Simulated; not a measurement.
# CsSc2: one candidate structure

Where does CsSc2 go from the start given, AlB2 type (P6/mmm, No. 191)?

Program: an electronic-structure code. Level of theory: DFT PBE, scalar-relativistic, plane waves, PAW. These are calculated values, not measurements.

## (1) The structure to begin with

It takes space group P6/mmm (No. 191, hexagonal). Conventional cell: a = 4.385 Å, b = 4.385 Å, c = 4.734 Å, α = 90.00°, β = 90.00°, γ = 120.00°. Cs (site symmetry 6/mmm) is surrounded by 12 Sc at 3.47 Å. Sc (site symmetry -6m2) is surrounded by 3 Sc at 2.53 Å.

Structure file:

```
Cs Sc
1.0
     4.38482    0.00000    0.00000
    -2.19241    3.79736    0.00000
     0.00000    0.00000    4.73444
Cs Sc
1 2
Direct
  0.00000 0.00000 0.00000
  0.33333 0.66667 0.50000
  0.66667 0.33333 0.50000
```

## (2) Probe: one point at the start

File input.yaml:

```yaml
crystal:
  lattice:
    - [4.3848155209, 0.0, 0.0]
    - [-2.1924077604, 3.797361632, 0.0]
    - [0.0, 0.0, 4.7344353631]
  atoms:
    - { symbol: Cs, position: [0.0, 0.0, 0.0] }
    - { symbol: Sc, position: [0.3333333333, 0.6666666667, 0.5] }
    - { symbol: Sc, position: [0.6666666667, 0.3333333333, 0.5] }
basis:
  ecutwfc: 420
kpoints:
  mp_grid: { grid: [6, 6, 4] }
hamiltonian:
  xc: pbe
scf:
  occupations: { method: gaussian, width: 0.1 }
  lower_state_search: "off"
output:
  forces: true
  stress: true
  eigenvalues: true
```

Command:

```sh
> dft run input.yaml --threads 1 --pin off --max-ram 2560MiB --backend cpu --events-out ev --progress --plain --runs-dir out
```

The program printed, shortened:

```text
Warning: RAYON_NUM_THREADS=1 ignored (pool sized by the plan → 1); use --threads N
[...]
Pseudopotentials: kind: paw
Pseudopotential: Cs, paw, valence charge 9, recommended cutoff 420 eV (normal), Cs.paw
Pseudopotential: Sc, paw, valence charge 11, recommended cutoff 420 eV (normal), Sc.paw
Functional definition: PBE
[...]
Crystal: 3 atoms, lattice volume = 78.832 Å³
Basis set: ecut = 420 eV, 1545 PW (Γ), exchange–correlation on 60×60×64 points (8 copies of the dense FFT grid, shifted against one another)
Bands: 20, of which v1, the nominal top of the filled ones, is band 16 counted from 1 (15 counted from 0)
Symmetry: 24 space group operations
Space group: P6/mmm (ITA 191), of the structure as read, at distance tolerance 4.3e-5 Å
k-points: 21 of 144
[...]
SCF iter   1: F=—  HF=-9936.398728 eV  |F-HF|=—  |Δ(HF+E_count)|=         —  Δρ=5.94e-3  dr2=5.25e-2  ethr=1.77e-3  ⟨swp⟩=5.2  Hψ=1940  notcnv=0
[...]
SCF iter   7: F=-9936.390679 eV  HF=-9936.390679 eV  |F-HF|=3.90e-9  |Δ(HF+E_count)|=   5.52e-8  Δρ=3.57e-6  dr2=1.66e-8  ethr=3.23e-10  ⟨swp⟩=4.3  Hψ=1387  notcnv=0
[...]
SCF converged after 7 iterations
Free energy (F): -9936.390679 eV
[...]
E sigma→0 (E₀):  -9936.371893 eV
Entropy (-TS):   -0.037571 eV (-12.524 meV/atom)
Fermi energy:    10.562035 eV
[...]
--- Forces (eV/Å), atoms counted from 1 ---
  atom   1  Cs    -0.00000000     0.00000000     0.00000000
  atom   2  Sc     0.00000000     0.00000000     0.00000000
  atom   3  Sc    -0.00000000    -0.00000000     0.00000000
[...]
--- Stress (GPa, compression-positive) ---
       17.758175       0.000000       0.000000
       -0.000000      17.758175       0.000000
        0.000000       0.000000       7.689273
  P = ⅓ Tr σ = 14.4019 GPa (144.019 kbar)
--- Band table (eV; the first three rows and the last of 21) ---
  k-point 0: bands = ["-38.7088", "-38.2229", "-17.8465", "-17.8465", "-17.3915", "-17.0096", "-16.6700", "-16.6700", "-11.6973", "1.3049", "1.6535", "1.6535", "7.1045", "9.1652", "11.0209", "11.0209", "11.6128", "11.6128", "11.9052", "11.9052"]
[...]
```

It took 1.7 s on 1 thread of Arm Neoverse V2, shared host; peak memory 0.34 GiB.

From the probe: pressure 14.4 GPa, largest force 0.00 eV/Å, gap on this mesh none (metal). With stress or forces this large, a rough relaxation on a coarse mesh goes ahead of the careful one.

## (3) A loose first relaxation

Edit input.yaml of step 2 so:

```diff
@@ -22 +22,6 @@
   eigenvalues: true
+relax:
+  adjacent_minimum: "off"
+  f_tol: 0.04
+  max_steps: 70
+  cell: { stress_tol: 0.4 }
```

Command:

```sh
> dft run input.yaml --threads 1 --pin off --max-ram 2560MiB --backend cpu --events-out ev --progress --plain --runs-dir out
```

The program printed:

```text
Warning: RAYON_NUM_THREADS=1 ignored (pool sized by the plan → 1); use --threads N
Engine: dft, aarch64-unknown-linux-gnu
[... 4 set-up lines as earlier in the session ...]
  parameter kappa = 0.804
  parameter beta = 0.06672455060314922
  exchange = pbe_x(kappa = kappa, mu = beta*pi^2/3)
  correlation = pbe_c(beta = beta)
Crystal: 3 atoms, lattice volume = 78.832 Å³
Basis set: ecut = 420 eV, 1545 PW (Γ), exchange–correlation on 60×60×64 points (8 copies of the dense FFT grid, shifted against one another)
Bands: 20, of which v1, the nominal top of the filled ones, is band 16 counted from 1 (15 counted from 0)
[... 2 set-up lines as earlier in the session ...]
k-points: 21 of 144
Non-local potential: Cs, projectors of the file, l = 0: 3, l = 1: 2, l = 2: 2, l = 3: 2
Non-local potential: Sc, projectors of the file, l = 0: 3, l = 1: 2, l = 2: 3, l = 3: 1
PAW form: soft (Blöchl's): semilocal exchange-correlation on the pseudo side does not see the compensation charge
PAW one-centre angular grid: Cs, 194 points (default); XC on 64 Gauss nodes
PAW one-centre angular grid: Sc, 590 points (default); XC on 64 Gauss nodes
Initial density: superposition of atomic densities (neutral atoms: chi_scale 0, normalization atom), corrected by the library's trained network
Initial wavefunctions: pseudopotential atomic-orbital guess
Functional: x = pbe(κ = 0.804, μ = 0.2195149727645171), c = pbe(β = 0.06672455060314922)
SCF iter   1: F=—  HF=-9936.398728 eV  |F-HF|=—  |Δ(HF+E_count)|=         —  Δρ=5.94e-3  dr2=5.25e-2  ethr=1.77e-3  ⟨swp⟩=5.2  Hψ=1940  notcnv=0
preconditioner: auto → Kerker (q_TF=auto, 2.335 Å⁻¹)  [metal: Δε(μ)=0.024 eV  Ē_g=5.552 eV  σ=0.100 eV  W_gap=0.13  n_scr=20 (ndim 8)  ℏωp=15.1 eV  f_vac=0.000  D(μ)=7.36/eV (n_scr^D=84)]
SCF iter   2: F=—  HF=-9936.392364 eV  |F-HF|=—  |Δ(HF+E_count)|=   6.36e-3  Δρ=2.95e-3  dr2=1.07e-2  ethr=1.69e-4  ⟨swp⟩=1.2  Hψ=598  notcnv=0
SCF iter   3: F=—  HF=-9936.390891 eV  |F-HF|=—  |Δ(HF+E_count)|=   1.47e-3  Δρ=8.34e-4  dr2=1.30e-3  ethr=3.44e-5  ⟨swp⟩=2.4  Hψ=550  notcnv=0
SCF iter   4: F=—  HF=-9936.390688 eV  |F-HF|=—  |Δ(HF+E_count)|=   2.03e-4  Δρ=2.67e-4  dr2=5.66e-5  ethr=4.19e-6  ⟨swp⟩=2.0  Hψ=533  notcnv=0
SCF iter   5: F=—  HF=-9936.390677 eV  |F-HF|=—  |Δ(HF+E_count)|=   1.11e-5  Δρ=7.12e-5  dr2=3.81e-6  ethr=1.83e-7  ⟨swp⟩=2.6  Hψ=679  notcnv=0
SCF iter   6: F=—  HF=-9936.390679 eV  |F-HF|=—  |Δ(HF+E_count)|=   1.39e-6  Δρ=1.32e-5  dr2=1.65e-7  ethr=1.23e-8  ⟨swp⟩=2.0  Hψ=523  notcnv=0
SCF iter   7: F=-9936.390679 eV  HF=-9936.390679 eV  |F-HF|=3.89e-9  |Δ(HF+E_count)|=   5.52e-8  Δρ=3.57e-6  dr2=1.66e-8  ethr=3.23e-10  ⟨swp⟩=4.3  Hψ=1387  notcnv=0
SCF 1 converged in 7 iterations: F = -9936.390679 eV  dr2 = 1.66e-8
relax step   1: F+E_penalty+E_count = -9936.39067858 eV  Δ(F+E_penalty+E_count) = +0.000e0 eV  max|allowed force component| = 1.419e-16 eV/Å  Δτ_max = 0.0000 Å  P = +14.402 GPa  Ω = 78.832 Å³  (7 SCF iters, dr2 threshold 1.00e-7 eV, accepted)
Crystal: 3 atoms, lattice volume = 88.592 Å³
Basis set: ecut = 420 eV, 1727 PW (Γ), exchange–correlation on 60×60×64 points (8 copies of the dense FFT grid, shifted against one another)
Initial density: handed on by an earlier stage of this run
Initial wavefunctions: those handed on with the density
iter 1 solved again at ethr=1.19e-3 eV; its pass at ethr=3.10e-3 eV (dr2=3.70e-1 eV) is discarded
SCF iter   1: F=—  HF=-9937.307084 eV  |F-HF|=—  |Δ(HF+E_count)|=         —  Δρ=1.11e-2  dr2=3.73e-1  ethr=1.19e-3  ⟨swp⟩=1.0  Hψ=2512  notcnv=0
preconditioner: auto → Kerker (q_TF=auto, 2.290 Å⁻¹)  [metal: Δε(μ)=0.054 eV  Ē_g=5.677 eV  σ=0.100 eV  W_gap=0.29  n_scr=20 (ndim 8)  ℏωp=14.2 eV  f_vac=0.000  D(μ)=6.83/eV (n_scr^D=70)]
SCF iter   2: F=—  HF=-9937.246256 eV  |F-HF|=—  |Δ(HF+E_count)|=   6.08e-2  Δρ=4.46e-3  dr2=6.14e-2  ethr=1.19e-3  ⟨swp⟩=2.0  Hψ=566  notcnv=0
SCF iter   3: F=—  HF=-9937.231032 eV  |F-HF|=—  |Δ(HF+E_count)|=   1.52e-2  Δρ=1.91e-3  dr2=9.88e-3  ethr=1.98e-4  ⟨swp⟩=2.1  Hψ=484  notcnv=0
SCF iter   4: F=—  HF=-9937.228230 eV  |F-HF|=—  |Δ(HF+E_count)|=   2.80e-3  Δρ=6.35e-4  dr2=3.65e-4  ethr=3.19e-5  ⟨swp⟩=2.0  Hψ=549  notcnv=0
SCF iter   5: F=—  HF=-9937.228270 eV  |F-HF|=—  |Δ(HF+E_count)|=   4.02e-5  Δρ=1.18e-4  dr2=1.29e-5  ethr=1.18e-6  ⟨swp⟩=2.4  Hψ=637  notcnv=0
SCF iter   6: F=—  HF=-9937.228342 eV  |F-HF|=—  |Δ(HF+E_count)|=   7.18e-5  Δρ=2.29e-5  dr2=7.02e-7  ethr=4.18e-8  ⟨swp⟩=2.0  Hψ=509  notcnv=0
SCF iter   7: F=-9937.228342 eV  HF=-9937.228342 eV  |F-HF|=4.87e-10  |Δ(HF+E_count)|=   2.02e-7  Δρ=5.72e-6  dr2=2.65e-8  ethr=9.68e-10  ⟨swp⟩=5.5  Hψ=1781  notcnv=0
SCF 2 converged in 7 iterations: F = -9937.228342 eV  dr2 = 2.65e-8
relax step   2: F+E_penalty+E_count = -9937.22834238 eV  Δ(F+E_penalty+E_count) = -8.377e-1 eV  max|allowed force component| = 2.467e-16 eV/Å  Δτ_max = 0.0000 Å  P = +10.107 GPa  Ω = 88.592 Å³  energy of the carried Pulay correction = -1.011e-3 eV  (7 SCF iters, dr2 threshold 3.00e-7 eV, accepted)
Crystal: 3 atoms, lattice volume = 98.397 Å³
Basis set: ecut = 420 eV, 1889 PW (Γ), exchange–correlation on 60×60×64 points (8 copies of the dense FFT grid, shifted against one another)
iter 1 solved again at ethr=5.72e-4 eV; its pass at ethr=3.10e-3 eV (dr2=1.77e-1 eV) is discarded
SCF iter   1: F=—  HF=-9937.858796 eV  |F-HF|=—  |Δ(HF+E_count)|=         —  Δρ=7.30e-3  dr2=1.80e-1  ethr=5.72e-4  ⟨swp⟩=1.0  Hψ=2529  notcnv=0
preconditioner: auto → Kerker (q_TF=auto, 2.251 Å⁻¹)  [metal: Δε(μ)=0.029 eV  Ē_g=5.494 eV  σ=0.100 eV  W_gap=0.16  n_scr=20 (ndim 8)  ℏωp=13.5 eV  f_vac=0.000  D(μ)=9.21/eV (n_scr^D=108)]
SCF iter   2: F=—  HF=-9937.829445 eV  |F-HF|=—  |Δ(HF+E_count)|=   2.94e-2  Δρ=2.95e-3  dr2=3.02e-2  ethr=5.72e-4  ⟨swp⟩=2.0  Hψ=565  notcnv=0
SCF iter   3: F=—  HF=-9937.821790 eV  |F-HF|=—  |Δ(HF+E_count)|=   7.66e-3  Δρ=1.30e-3  dr2=5.63e-3  ethr=9.74e-5  ⟨swp⟩=2.1  Hψ=501  notcnv=0
SCF iter   4: F=—  HF=-9937.820188 eV  |F-HF|=—  |Δ(HF+E_count)|=   1.60e-3  Δρ=4.86e-4  dr2=2.41e-4  ethr=1.81e-5  ⟨swp⟩=2.0  Hψ=563  notcnv=0
SCF iter   5: F=—  HF=-9937.820237 eV  |F-HF|=—  |Δ(HF+E_count)|=   4.86e-5  Δρ=8.58e-5  dr2=8.53e-6  ethr=7.79e-7  ⟨swp⟩=2.3  Hψ=606  notcnv=0
SCF iter   6: F=—  HF=-9937.820240 eV  |F-HF|=—  |Δ(HF+E_count)|=   3.02e-6  Δρ=2.05e-5  dr2=6.62e-7  ethr=2.75e-8  ⟨swp⟩=2.0  Hψ=565  notcnv=0
SCF iter   7: F=-9937.820240 eV  HF=-9937.820240 eV  |F-HF|=1.02e-8  |Δ(HF+E_count)|=   2.12e-7  Δρ=5.25e-6  dr2=2.68e-8  ethr=9.68e-10  ⟨swp⟩=5.3  Hψ=1864  notcnv=0
SCF 3 converged in 7 iterations: F = -9937.820240 eV  dr2 = 2.68e-8
relax step   3: F+E_penalty+E_count = -9937.82024029 eV  Δ(F+E_penalty+E_count) = -5.919e-1 eV  max|allowed force component| = 6.785e-17 eV/Å  Δτ_max = 0.0000 Å  P = +6.716 GPa  Ω = 98.397 Å³  energy of the carried Pulay correction = -1.850e-3 eV  (7 SCF iters, dr2 threshold 3.00e-7 eV, accepted)
[... from here on, the SCF cycles and remarks between the steps are left out ...]
relax step   4: F+E_penalty+E_count = -9938.24500221 eV  Δ(F+E_penalty+E_count) = -4.248e-1 eV  max|allowed force component| = 1.542e-17 eV/Å  Δτ_max = 0.0000 Å  P = +4.046 GPa  Ω = 108.423 Å³  energy of the carried Pulay correction = -2.570e-3 eV  (7 SCF iters, dr2 threshold 3.00e-7 eV, accepted)
relax step   5: F+E_penalty+E_count = -9938.49504500 eV  Δ(F+E_penalty+E_count) = -2.500e-1 eV  max|allowed force component| = 8.481e-18 eV/Å  Δτ_max = 0.0000 Å  P = +1.577 GPa  Ω = 117.656 Å³  energy of the carried Pulay correction = -3.134e-3 eV  (7 SCF iters, dr2 threshold 3.00e-7 eV, accepted)
relax step   6: F+E_penalty+E_count = -9938.61921651 eV  Δ(F+E_penalty+E_count) = -1.242e-1 eV  max|allowed force component| = 5.590e-18 eV/Å  Δτ_max = 0.0000 Å  P = -0.590 GPa  Ω = 122.997 Å³  energy of the carried Pulay correction = -3.405e-3 eV  (6 SCF iters, dr2 threshold 3.00e-7 eV, accepted)
relax step   7: F+E_penalty+E_count = -9938.70480245 eV  Δ(F+E_penalty+E_count) = -8.559e-2 eV  max|allowed force component| = 1.234e-17 eV/Å  Δτ_max = 0.0000 Å  P = -1.483 GPa  Ω = 120.899 Å³  energy of the carried Pulay correction = -3.263e-3 eV  (6 SCF iters, dr2 threshold 3.00e-7 eV, accepted)
relax step   8: F+E_penalty+E_count = -9938.81869951 eV  Δ(F+E_penalty+E_count) = -1.139e-1 eV  max|allowed force component| = 4.626e-18 eV/Å  Δτ_max = 0.0000 Å  P = -1.686 GPa  Ω = 116.027 Å³  energy of the carried Pulay correction = -2.959e-3 eV  (6 SCF iters, dr2 threshold 3.00e-7 eV, accepted)
relax step   9: F+E_penalty+E_count = -9938.95591003 eV  Δ(F+E_penalty+E_count) = -1.372e-1 eV  max|allowed force component| = 8.866e-18 eV/Å  Δτ_max = 0.0000 Å  P = -1.282 GPa  Ω = 109.339 Å³  energy of the carried Pulay correction = -2.520e-3 eV  (6 SCF iters, dr2 threshold 3.00e-7 eV, accepted)
relax step  10: F+E_penalty+E_count = -9939.08750404 eV  Δ(F+E_penalty+E_count) = -1.316e-1 eV  max|allowed force component| = 4.626e-18 eV/Å  Δτ_max = 0.0000 Å  P = -1.421 GPa  Ω = 104.719 Å³  energy of the carried Pulay correction = -2.182e-3 eV  (6 SCF iters, dr2 threshold 3.00e-7 eV, accepted)
relax step  11: F+E_penalty+E_count = -9939.19695261 eV  Δ(F+E_penalty+E_count) = -1.094e-1 eV  max|allowed force component| = 4.240e-18 eV/Å  Δτ_max = 0.0000 Å  P = -0.698 GPa  Ω = 98.461 Å³  energy of the carried Pulay correction = -1.696e-3 eV  (6 SCF iters, dr2 threshold 3.00e-7 eV, accepted)
relax step  12: F+E_penalty+E_count = -9939.23280757 eV  Δ(F+E_penalty+E_count) = -3.585e-2 eV  max|allowed force component| = 1.455e-17 eV/Å  Δτ_max = 0.0000 Å  P = +0.501 GPa  Ω = 92.743 Å³  energy of the carried Pulay correction = -1.203e-3 eV  (6 SCF iters, dr2 threshold 3.00e-7 eV, accepted)
relax step  13: F+E_penalty+E_count = -9939.23492453 eV  Δ(F+E_penalty+E_count) = -2.117e-3 eV  max|allowed force component| = 5.782e-18 eV/Å  Δτ_max = 0.0000 Å  P = -0.096 GPa  Ω = 94.373 Å³  energy of the carried Pulay correction = -1.344e-3 eV  (6 SCF iters, dr2 threshold 3.00e-7 eV, accepted)
relax step  14: F+E_penalty+E_count = -9939.41606429 eV  Δ(F+E_penalty+E_count) = -1.811e-1 eV  max|allowed force component| = 6.939e-18 eV/Å  Δτ_max = 0.0000 Å  P = +2.305 GPa  Ω = 94.373 Å³  stress off target by 3.40e0 GPa  SCF on the basis re-selected at this cell (its energy is not comparable with the rows above)  (7 SCF iters)
relax step  15: F+E_penalty+E_count = -9939.52750331 eV  Δ(F+E_penalty+E_count) = -1.114e-1 eV  max|allowed force component| = 3.855e-18 eV/Å  Δτ_max = 0.0000 Å  P = +1.152 GPa  Ω = 99.992 Å³  energy of the carried Pulay correction = -4.420e-4 eV  (6 SCF iters, dr2 threshold 3.00e-7 eV, accepted)
relax step  16: F+E_penalty+E_count = -9939.55219455 eV  Δ(F+E_penalty+E_count) = -2.469e-2 eV  max|allowed force component| = 2.159e-17 eV/Å  Δτ_max = 0.0000 Å  P = -0.274 GPa  Ω = 107.674 Å³  energy of the carried Pulay correction = -9.866e-4 eV  (6 SCF iters, dr2 threshold 3.00e-7 eV, accepted)
Basis set: ecut = 420 eV, 2117 PW (Γ), exchange–correlation on 90×90×48 points (8 copies of the dense FFT grid, shifted against one another)
iter 1 solved again at ethr=5.76e-7 eV; its pass at ethr=3.10e-3 eV (dr2=1.79e-4 eV) is discarded
SCF iter   1: F=—  HF=-9939.553137 eV  |F-HF|=—  |Δ(HF+E_count)|=         —  Δρ=1.16e-4  dr2=2.03e-6  ethr=5.76e-7  ⟨swp⟩=3.2  Hψ=3045  notcnv=0
preconditioner: auto → Kerker (q_TF=auto, 2.217 Å⁻¹)  [metal: Δε(μ)=0.009 eV  Ē_g=5.572 eV  σ=0.100 eV  W_gap=0.05  n_scr=14 (ndim 8)  ℏωp=12.9 eV  f_vac=0.000  D(μ)=7.08/eV (n_scr^D=68)]
SCF iter   2: F=—  HF=-9939.553099 eV  |F-HF|=—  |Δ(HF+E_count)|=   3.86e-5  Δρ=6.07e-5  dr2=5.93e-7  ethr=6.55e-9  ⟨swp⟩=2.7  Hψ=742  notcnv=0
SCF iter   3: F=—  HF=-9939.553100 eV  |F-HF|=—  |Δ(HF+E_count)|=   1.29e-6  Δρ=4.09e-6  dr2=1.52e-8  ethr=1.91e-9  ⟨swp⟩=2.2  Hψ=756  notcnv=0
SCF iter   4: F=—  HF=-9939.553100 eV  |F-HF|=—  |Δ(HF+E_count)|=   1.36e-9  Δρ=1.21e-6  dr2=4.32e-9  ethr=4.91e-11  ⟨swp⟩=1.5  Hψ=438  notcnv=0
iter 5 did not close the SCF: its close was put off for the readings that it lacked (scf_convergence_deferred on its scf_iter line)
SCF iter   5: F=-9939.553100 eV  HF=-9939.553100 eV  |F-HF|=8.19e-11  |Δ(HF+E_count)|=  7.91e-10  Δρ=2.32e-7  dr2=1.37e-10  ethr=1.39e-11  ⟨swp⟩=2.0  Hψ=509  notcnv=0
SCF iter   6: F=-9939.553100 eV  HF=-9939.553100 eV  |F-HF|=5.46e-12  |Δ(HF+E_count)|=  7.28e-12  Δρ=9.63e-8  dr2=1.09e-11  ethr=1.00e-12  ⟨swp⟩=2.3  Hψ=1310  notcnv=0
SCF 17 converged in 6 iterations: F = -9939.553100 eV  dr2 = 1.09e-11
relax step  17: F+E_penalty+E_count = -9939.55309985 eV  Δ(F+E_penalty+E_count) = -9.053e-4 eV  max|allowed force component| = 4.626e-18 eV/Å  Δτ_max = 0.0000 Å  P = -0.272 GPa  Ω = 107.674 Å³  stress off target by 3.65e-1 GPa  SCF on the basis re-selected at this cell (its energy is not comparable with the rows above)  (6 SCF iters)
basis re-selected at this cell: Δ(F+E_penalty+E_count) = -9.053e-4 eV, ΔP = +0.001 GPa vs the last step (what re-selecting the basis moved, of the pressure what is left beyond the Pulay correction that the steps carried, after the strain that the cell walked since its last selection, with what the two solves' SCF thresholds leave and, on support functions, any second-order correction that the steps lacked; it is no measure of the basis error at this ecutwfc). The dense FFT grid was sized anew with the basis: this SCF ran on 45×45×24 points, the steps before it on 40×40×24, so part of this shift can come from that change (see relax.cell in the input reference). This SCF's stress stands 3.65e-1 GPa from its target on what of the cell is left free (relax.cell.stress_tol is 4.00e-1 GPa) and its largest allowed force component is 4.63e-18 eV/Å (relax.f_tol is 4.00e-2 eV/Å): within both
SCF converged after 6 iterations
Free energy (F): -9939.553100 eV
Harris-Foulkes:  -9939.553100 eV  (|F-HF|=5.46e-12)
Internal energy: -9939.517688 eV  (E = F + TS)
E sigma→0 (E₀):  -9939.535394 eV
Entropy (-TS):   -0.035412 eV (-11.804 meV/atom)
Fermi energy:    7.268684 eV
--- Per-component energies (eV) ---
  E_band       = -432.071547
  E_kinetic    = 659.121720
  E_local      = -2182.813876  (includes V_loc(G=0)·N_el)
  E_nonlocal   = 198.611160
  E_hartree    = 763.519486
  E_xc         = -380.069068
  E_vxc        = -381.020534  (∫ρ·V_xc dr)
  E_paw        = -6977.873471  (= ΣΔE_a)
  E_vpaw       = -253.008985  (= ΣTr[D̂ρ^β])
  E_aug_tail   = 0.000019  (compensation charges beyond the density's cutoff)
  E_ewald      = -2020.013658
  E_smearing   = -0.035412  (= −TS)
  E_closure    = -0.000000  (closes the sum)
  Σ components = -9939.553100   (vs F -9939.553100, Δ=0.00e0)
--- Forces (eV/Å), atoms counted from 1 ---
  atom   1  Cs    -0.00000000     0.00000000     0.00000000
  atom   2  Sc    -0.00000000     0.00000000     0.00000000
  atom   3  Sc     0.00000000    -0.00000000     0.00000000
  max |Σ_I F_I| component: 1.32e-30 eV/Å
--- Stress (GPa, compression-positive) ---
       -0.364607       0.000000       0.000000
        0.000000      -0.364607       0.000000
        0.000000       0.000000      -0.087613
  P = ⅓ Tr σ = -0.2723 GPa (-2.723 kbar)
--- Band table (eV; the first three rows and the last of 21) ---
  k-point 0: bands = ["-43.0818", "-43.0712", "-21.7258", "-21.7258", "-21.6634", "-21.6634", "-21.5695", "-21.5588", "-15.5053", "-2.4256", "-2.4256", "-0.6134", "3.4983", "6.8218", "6.8518", "6.8518", "7.1036", "8.1065", "8.1065", "8.9195"]
  k-point 1: bands = ["-43.0746", "-43.0641", "-21.7171", "-21.7171", "-21.6559", "-21.6559", "-21.6509", "-21.6374", "-15.2432", "-2.5314", "-2.1281", "-2.1281", "4.5030", "6.8460", "6.8460", "7.6156", "7.7955", "7.7955", "8.0544", "8.3510"]
  k-point 2: bands = ["-43.0673", "-43.0570", "-21.7311", "-21.7150", "-21.7083", "-21.7083", "-21.6483", "-21.6483", "-14.9496", "-3.9760", "-1.7893", "-1.7893", "6.5581", "6.7496", "6.7496", "6.9399", "7.1834", "7.1834", "8.2625", "8.2625"]
  k-point 20: bands = ["-43.0622", "-43.0622", "-21.7230", "-21.7230", "-21.7150", "-21.6784", "-21.6784", "-21.6417", "-14.9496", "-3.9584", "-1.8222", "-1.8222", "6.6043", "6.6197", "6.6197", "7.3564", "7.3564", "7.7905", "8.2554", "8.2554"]
--- Relaxed structure (15 steps of the walk, 15 accepted, 2 SCFs on fresh bases) ---
  F+E_penalty+E_count = -9939.55309985 eV   max|allowed force component| = 4.626e-18 eV/Å   (the final SCF, on the basis selected at the relaxed cell)
  cell:  # Å, volume = 107.6741 Å³
    - [6.106554678943623, -4.020247329445605e-11, 0.0]
    - [-3.053277339436995, 5.288431481584006, 0.0]
    - [0.0, 0.0, 3.3341715879025347]
  atoms:
    - { symbol: Cs, position: [-6.783955150541825e-36, -6.797564615011454e-35, 0.0] }
    - { symbol: Sc, position: [0.3333333333333333, 0.6666666666666667, 0.5000000000000001] }
    - { symbol: Sc, position: [0.6666666666666667, 0.33333333333333337, 0.5000000000000001] }
```

It took 34 s on 1 thread of Arm Neoverse V2, shared host; peak memory 0.39 GiB.

The steps of the relaxation:

| step | E - E(step 1) (eV/cell) | largest force component (eV/Å) | pressure (GPa) | volume (Å³) |
| --- | --- | --- | --- | --- |
| 1 | 0.0000 | 0.0000 | 14.40 | 78.83 |
| 2 | -0.8377 | 0.0000 | 10.11 | 88.59 |
| 3 | -1.4296 | 0.0000 | 6.72 | 98.40 |
| 4 | -1.8543 | 0.0000 | 4.05 | 108.42 |
| 5 | -2.1044 | 0.0000 | 1.58 | 117.66 |
| 6 | -2.2285 | 0.0000 | -0.59 | 123.00 |
| 7 | -2.3141 | 0.0000 | -1.48 | 120.90 |
| 8 | -2.4280 | 0.0000 | -1.69 | 116.03 |
| 9 | -2.5652 | 0.0000 | -1.28 | 109.34 |
| 10 | -2.6968 | 0.0000 | -1.42 | 104.72 |
| 11 | -2.8063 | 0.0000 | -0.70 | 98.46 |
| 12 | -2.8421 | 0.0000 | 0.50 | 92.74 |
| 13 | -2.8442 | 0.0000 | -0.10 | 94.37 |
| 14 | -3.0254 | 0.0000 | 2.31 | 94.37 |
| 15 | -3.1368 | 0.0000 | 1.15 | 99.99 |
| 16 | -3.1615 | 0.0000 | -0.27 | 107.67 |
| 17 | -3.1624 | 0.0000 | -0.27 | 107.67 |

Step 1 is the start. Steps 14, 17 each repeat the geometry before them on a plane-wave basis chosen anew, so the energy can jump there without any move.

|  | before | after | change |
| --- | --- | --- | --- |
| a (Å) | 4.385 | 6.107 | +39.3 % |
| b (Å) | 4.385 | 6.107 | +39.3 % |
| c (Å) | 4.734 | 3.334 | -29.6 % |
| volume (Å³/atom) | 26.28 | 35.89 | +36.6 % |
| shortest distance (Å) | 2.532 | 3.334 | +31.7 % |
| space group (0.01 Å) | P6/mmm | P6/mmm | same |

The run keeps the 24 symmetry operations of the start, so it could not have lowered the symmetry.

(Continued in part 2 of 2.)
